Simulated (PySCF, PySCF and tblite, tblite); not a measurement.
# C₇H₁₄: a path driven as ring inversion, and NMR exchange, part 2 of 2

PySCF and tblite. Atoms count from 0.

## 11. Shieldings, end: PBE0/pcSseg-1 in chloroform

The job: settings as JSON, then the geometry in Å.

```
{"job": {"kind": "nmr", "xc": "PBE0", "basis": "pcSseg-1", "solvent": "chloroform", "pop": false}, "charge": 0, "multiplicity": 1}
C      1.928256    -0.042554     0.680811
C      1.052291    -0.200675    -0.560651
C      0.291122     1.086453    -0.896109
C     -0.827157     1.377944     0.100731
C     -1.794635     0.201552     0.177803
C     -1.051375    -1.070919     0.570583
C      0.066410    -1.366170    -0.425675
H      2.645051     0.762935     0.534464
H      2.480388    -0.960799     0.870444
H      1.337121     0.185676     1.562466
H      1.720684    -0.423190    -1.402132
H      0.988725     1.926617    -0.926033
H     -0.146743     0.984007    -1.892490
H     -1.362103     2.279451    -0.207037
H     -0.404937     1.568054     1.088878
H     -2.266179     0.057651    -0.797603
H     -2.583905     0.412806     0.902913
H     -0.636284    -0.956397     1.573336
H     -1.745920    -1.913812     0.596914
H     -0.380258    -1.561009    -1.404221
H      0.604645    -2.267090    -0.122266
```

The program printed:

```text
coarse grid: 16288 points
cycle   1  E = -274.7108562591  dE =  6.740e-01  |g| = 4.492e-01  |ddm| = 3.858e+00
cycle   2  E = -274.6910484380  dE =  1.981e-02  |g| = 5.436e-01  |ddm| = 8.966e-01
cycle   3  E = -274.7676021592  dE = -7.655e-02  |g| = 4.468e-02  |ddm| = 5.147e-01
cycle   4  E = -274.7679745306  dE = -3.724e-04  |g| = 1.502e-02  |ddm| = 5.275e-02
cycle   5  E = -274.7680195726  dE = -4.504e-05  |g| = 5.644e-03  |ddm| = 1.503e-02
cycle   6  E = -274.7680270853  dE = -7.513e-06  |g| = 3.483e-04  |ddm| = 4.520e-03
final grid: 153664 points
cycle   7  E = -274.8136600611  dE = -6.947e-05  |g| = 1.023e-02  |ddm| = 3.843e-02
cycle   8  E = -274.8136457906  dE =  1.427e-05  |g| = 1.280e-02  |ddm| = 2.019e-02
cycle   9  E = -274.8136874649  dE = -4.167e-05  |g| = 6.800e-04  |ddm| = 1.138e-02
cycle  10  E = -274.8136875573  dE = -9.235e-08  |g| = 1.927e-04  |ddm| = 8.061e-04
cycle  11  E = -274.8136875650  dE = -7.726e-09  |g| = 6.672e-05  |ddm| = 1.811e-04
cycle  12  E = -274.8136875660  dE = -1.056e-09  |g| = 5.184e-06  |ddm| = 6.310e-05
cycle  13  E = -274.8136875660  dE = -5.343e-12  |g| = 1.941e-06  |ddm| = 6.865e-06
converged SCF energy = -274.8136875660

GIAO shielding tensors (ppm)
atom      isotropic    diamagn.    paramagn.     s11        s22        s33       span
  0 C      168.504     247.796     -79.292    144.391    172.577    188.543     44.152
  1 C      155.877     245.564     -89.687    154.011    154.506    159.114      5.102
  2 C      152.013     246.956     -94.943    145.410    150.193    160.436     15.026
  3 C      163.249     246.831     -83.582    154.859    162.197    172.691     17.833
  4 C      156.377     247.040     -90.664    152.138    156.723    160.269      8.131
  5 C      163.239     246.826     -83.586    154.856    162.204    172.657     17.801
  6 C      151.947     246.964     -95.016    145.246    150.184    160.413     15.167
  7 H       30.861      29.916       0.946     26.363     28.272     37.949     11.586
  8 H       30.868      29.927       0.941     26.365     28.298     37.941     11.577
  9 H       30.117      30.975      -0.858     25.852     30.552     33.947      8.095
 10 H       29.842      31.732      -1.890     25.839     27.236     36.450     10.611
 11 H       30.204      31.069      -0.864     25.844     28.335     36.435     10.591
 12 H       30.154      31.392      -1.238     26.307     28.126     36.029      9.722
 13 H       30.257      29.625       0.631     25.110     27.941     37.719     12.609
 14 H       30.155      31.010      -0.856     26.578     29.002     34.884      8.306
 15 H       30.511      30.549      -0.037     26.832     28.337     36.366      9.534
 16 H       29.971      29.398       0.573     25.224     27.673     37.016     11.792
 17 H       30.158      31.015      -0.857     26.586     29.001     34.888      8.302
 18 H       30.257      29.635       0.623     25.112     27.941     37.720     12.608
 19 H       30.152      31.399      -1.247     26.308     28.125     36.023      9.715
 20 H       30.204      31.080      -0.876     25.844     28.335     36.433     10.588
```

It took 23 s on 1 thread of AMD EPYC 7B13, shared host; peak memory 1 GiB.

In short: HOMO -8.12 eV, LUMO 1.48 eV; dipole 0.03 D.

## 12. Single-point energy, saddle of leg 1: PBE0/pcSseg-1 in chloroform

The job: settings as JSON, then the geometry in Å.

```
{"job": {"kind": "sp", "xc": "PBE0", "basis": "pcSseg-1", "solvent": "chloroform", "pop": false}, "charge": 0, "multiplicity": 1}
C      2.409336    -0.309523    -0.266980
C      0.893426    -0.193060    -0.394184
C      0.442073     1.236946    -0.114161
C     -1.085731     1.418604    -0.014971
C     -1.977511     0.154952    -0.013195
C     -1.292977    -1.211423     0.179115
C      0.169920    -1.110281     0.585951
H      2.905362     0.381018    -0.945850
H      2.736236    -1.319448    -0.505037
H      2.724796    -0.077909     0.748510
H      0.605712    -0.474069    -1.413323
H      0.897186     1.543391     0.831167
H      0.836905     1.899936    -0.886744
H     -1.415234     2.048702    -0.842857
H     -1.292806     1.981186     0.896969
H     -2.526884     0.122086    -0.955572
H     -2.724705     0.284350     0.771642
H     -1.841828    -1.792947     0.922440
H     -1.338774    -1.768238    -0.760014
H      0.615017    -2.107657     0.580578
H      0.260483    -0.706617     1.596517
```

The program printed:

```text
coarse grid: 16288 points
cycle   1  E = -274.6982689482  dE =  6.480e-01  |g| = 4.362e-01  |ddm| = 3.883e+00
cycle   2  E = -274.6866031448  dE =  1.167e-02  |g| = 4.997e-01  |ddm| = 8.710e-01
cycle   3  E = -274.7524141969  dE = -6.581e-02  |g| = 4.038e-02  |ddm| = 4.852e-01
cycle   4  E = -274.7527018999  dE = -2.877e-04  |g| = 1.744e-02  |ddm| = 5.106e-02
cycle   5  E = -274.7527683582  dE = -6.646e-05  |g| = 4.628e-03  |ddm| = 1.648e-02
cycle   6  E = -274.7527733882  dE = -5.030e-06  |g| = 2.789e-04  |ddm| = 3.688e-03
final grid: 153664 points
cycle   7  E = -274.7979414053  dE = -5.513e-05  |g| = 9.773e-03  |ddm| = 3.503e-02
cycle   8  E = -274.7979311177  dE =  1.029e-05  |g| = 1.172e-02  |ddm| = 1.948e-02
cycle   9  E = -274.7979666731  dE = -3.556e-05  |g| = 6.224e-04  |ddm| = 1.074e-02
cycle  10  E = -274.7979667505  dE = -7.739e-08  |g| = 2.082e-04  |ddm| = 7.107e-04
cycle  11  E = -274.7979667605  dE = -9.979e-09  |g| = 3.906e-05  |ddm| = 1.677e-04
cycle  12  E = -274.7979667608  dE = -3.512e-10  |g| = 3.877e-06  |ddm| = 4.129e-05
converged SCF energy = -274.7979667608
```

Wall time 11 s (1 thread of AMD EPYC 7B13, shared host); peak memory 0.79 GiB.

In short: HOMO -8.04 eV, LUMO 1.35 eV; dipole 0.10 D.

**Single-point energy, minimum 1: PBE0/pcSseg-1 in chloroform**

The job: settings as JSON, then the geometry in Å.

```
{"job": {"kind": "sp", "xc": "PBE0", "basis": "pcSseg-1", "solvent": "chloroform", "pop": false}, "charge": 0, "multiplicity": 1}
C      2.376062    -0.281803    -0.269904
C      0.859975    -0.188566    -0.415323
C      0.383117     1.261810    -0.234977
C     -1.063813     1.334529     0.267141
C     -1.874975     0.165564    -0.279214
C     -1.354757    -1.157402     0.296595
C      0.148219    -1.089296     0.592754
H      2.868069     0.389339    -0.970742
H      2.719185    -1.295332    -0.466936
H      2.679567    -0.007956     0.738776
H      0.593106    -0.530870    -1.420860
H      1.035038     1.772605     0.476912
H      0.469381     1.786059    -1.188976
H     -1.512904     2.281425    -0.038354
H     -1.086183     1.299429     1.357986
H     -1.793133     0.159961    -1.367852
H     -2.930835     0.288616    -0.031275
H     -1.889801    -1.396366     1.217851
H     -1.555225    -1.961687    -0.413964
H      0.574494    -2.093928     0.563000
H      0.316914    -0.693142     1.595992
```

The program printed:

```text
coarse grid: 16288 points
cycle   1  E = -274.7056370096  dE =  6.643e-01  |g| = 4.416e-01  |ddm| = 3.903e+00
cycle   2  E = -274.6910525686  dE =  1.458e-02  |g| = 5.165e-01  |ddm| = 8.819e-01
cycle   3  E = -274.7608833598  dE = -6.983e-02  |g| = 4.269e-02  |ddm| = 4.983e-01
cycle   4  E = -274.7612017454  dE = -3.184e-04  |g| = 1.831e-02  |ddm| = 5.233e-02
cycle   5  E = -274.7612753769  dE = -7.363e-05  |g| = 4.695e-03  |ddm| = 1.719e-02
cycle   6  E = -274.7612805803  dE = -5.203e-06  |g| = 2.974e-04  |ddm| = 3.799e-03
final grid: 153664 points
cycle   7  E = -274.8062226313  dE = -6.720e-05  |g| = 9.921e-03  |ddm| = 4.297e-02
cycle   8  E = -274.8062111167  dE =  1.151e-05  |g| = 1.207e-02  |ddm| = 1.980e-02
cycle   9  E = -274.8062485894  dE = -3.747e-05  |g| = 6.886e-04  |ddm| = 1.102e-02
cycle  10  E = -274.8062486838  dE = -9.439e-08  |g| = 2.266e-04  |ddm| = 7.932e-04
cycle  11  E = -274.8062486955  dE = -1.174e-08  |g| = 4.694e-05  |ddm| = 1.892e-04
cycle  12  E = -274.8062486960  dE = -5.165e-10  |g| = 4.618e-06  |ddm| = 4.944e-05
converged SCF energy = -274.8062486960
```

Wall time 11 s (1 thread of AMD EPYC 7B13, shared host); peak memory 0.78 GiB.

This run: HOMO -8.15 eV, LUMO 1.50 eV; dipole 0.10 D.

## 13. The path in numbers

The job: settings as JSON, then the geometry in Å.

```
{"job": {"smiles": "CC1CCCCC1", "charge": 0, "mult": 1, "motion": "ring", "what": "6-membered ring", "atoms": [1, 2, 3, 4, 5, 6], "ring": [1, 2, 3, 4, 5, 6], "study": "path", "level": {"kind": "nmr", "xc": "PBE0", "basis": "pcSseg-1", "solvent": "chloroform"}, "fields": [100, 250, 900], "first": 2, "seed": 617, "kind": "path"}, "charge": 0, "multiplicity": 1}
C      2.414448    -0.242360    -0.086273
C      0.923369    -0.158469    -0.400647
C      0.371996     1.228361    -0.066965
C     -1.118845     1.314833    -0.380163
C     -1.890372     0.249666     0.392448
C     -1.349972    -1.137976     0.062094
C      0.141260    -1.219652     0.374517
H      2.968167     0.503996    -0.651969
H      2.805001    -1.225487    -0.340416
H      2.589694    -0.067930     0.973570
H      0.782571    -0.338608    -1.472899
H      0.531533     1.430551     0.995057
H      0.914303     1.987279    -0.635698
H     -1.272385     1.165970    -1.451773
H     -1.495200     2.307667    -0.123725
H     -2.952894     0.305121     0.145590
H     -1.785852     0.433399     1.464422
H     -1.890851    -1.895149     0.634131
H     -1.509091    -1.344062    -0.999192
H      0.518445    -2.213353     0.121889
H      0.295755    -1.066854     1.445532
```

The program printed:

```text
stationary points (kcal/mol above the start)
  n  kind          group   xTB      DFT    lowest mode
  0  minimum      Cs       0.00     0.00     148.9
  1  saddle       C1      11.02    11.73    -230.3
  2  intermediate C1       5.32     6.35     100.1
  3  saddle       C1      11.27    12.65    -158.0
  4  minimum      Cs       1.51     1.37     161.2

GFN2-xTB energies: T/K, barrier G, reaction G (kcal/mol), k forward, k back (1/s)
 150.00    11.32     1.68   0.000166     0.0463
 200.00    11.36     1.69       2.53        177
 250.00    11.43     1.70        806   2.47e+04
 298.15    11.53     1.72   3.29e+04   5.96e+05
 350.00    11.65     1.73   5.66e+05   6.83e+06
 400.00    11.80     1.75   4.33e+06   3.91e+07
 500.00    12.14     1.79   7.34e+07   4.43e+08

PBE0/pcSseg-1 + D3(BJ), IEF-PCM chloroform energies: T/K, barrier G, reaction G (kcal/mol), k forward, k back (1/s)
 150.00    12.71     1.53   1.88e-06   0.000321
 200.00    12.75     1.54     0.0936       4.54
 250.00    12.82     1.56         60   1.37e+03
 298.15    12.91     1.57   3.83e+03   5.42e+04
 350.00    13.04     1.59   9.22e+04   9.03e+05
 400.00    13.18     1.60   8.97e+05   6.75e+06
 500.00    13.52     1.64   2.12e+07    1.1e+08
```

Barriers by level (kcal/mol; entropies in cal/(mol K)). Zero-point and thermal terms come from xTB in every row. ΔG‡ leaves symmetry out; the rate counts equivalent paths (a factor of 2) and all 2 saddles; effective ΔG‡, where given, is the barrier that would give that rate by Eyring's equation alone:

| level | ΔE‡ | with zero-point | ΔH‡ | ΔS‡ | ΔG‡ (298 K) | ΔE of reaction | k at 298 K (1/s) | effective ΔG‡ |
| --- | --- | --- | --- | --- | --- | --- | --- | --- |
| GFN2-xTB | 11.27 | 11.39 | 11.09 | -1.5 | 11.53 | 1.51 | 3.3e+04 | 11.29 |
| PBE0/pcSseg-1 + D3(BJ), IEF-PCM chloroform | 12.65 | 12.77 | 12.48 | -1.5 | 12.91 | 1.37 | 3.8e+03 | 12.56 |

Sites that the driver pairs across this motion, and where their lines would merge (no couplings; faster rotations or exchange between molecules can average them sooner):

| nucleus | sites: shielding (ppm) | proton frequency (MHz) | spread (Hz) | coalescence (K) | lines at 298 K |
| --- | --- | --- | --- | --- | --- |
| $^{13}$C | C3, C5: 156.5; C3, C5 (end): 163.2 | 900 | 1528 | not given | – |
| $^{13}$C | C0: 161.8; C0 (end): 168.5 | 900 | 1507 | not given | – |
| $^{13}$C | C1: 150.2; C1 (end): 155.9 | 900 | 1278 | not given | – |
| $^{13}$C | C2, C6: 148.3; C2, C6 (end): 152.0 | 900 | 834 | not given | – |
| $^{1}$H | H10: 30.55; H10 (end): 29.84 | 900 | 634 | not given | – |
| $^{1}$H | H11, H20: 30.88; H11, H20 (end): 30.20 | 900 | 612 | not given | – |
| $^{1}$H | H16: 30.58; H16 (end): 29.97 | 900 | 549 | not given | – |
| $^{1}$H | H15: 29.99; H15 (end): 30.51 | 900 | 472 | not given | – |

A dash: the driver gave no coalescence for this row (it judged the minor form too scarce).

Rows that set an atom against itself at the end compare its shielding in the two forms.

## 14. Results

This closing draws on all 2 parts.

| quantity | value |
| --- | --- |
| barrier (PBE0/pcSseg-1 + D3(BJ), IEF-PCM chloroform) | ΔE‡ 12.7, ΔG‡(298 K) 12.9 kcal/mol |
| barrier (GFN2-xTB) | ΔE‡ 11.3 kcal/mol |
| rate at 298 K | 3.8e+03 s⁻¹ |
| end of the path | 1.4 kcal/mol from the start |

**Reading.** DFT puts the top 12.7 kcal/mol above the start (xTB: 11.3); the rate from the DFT barrier is 3.8e+03 s⁻¹ at 298 K. An error of 1.4 kcal/mol changes that rate tenfold.
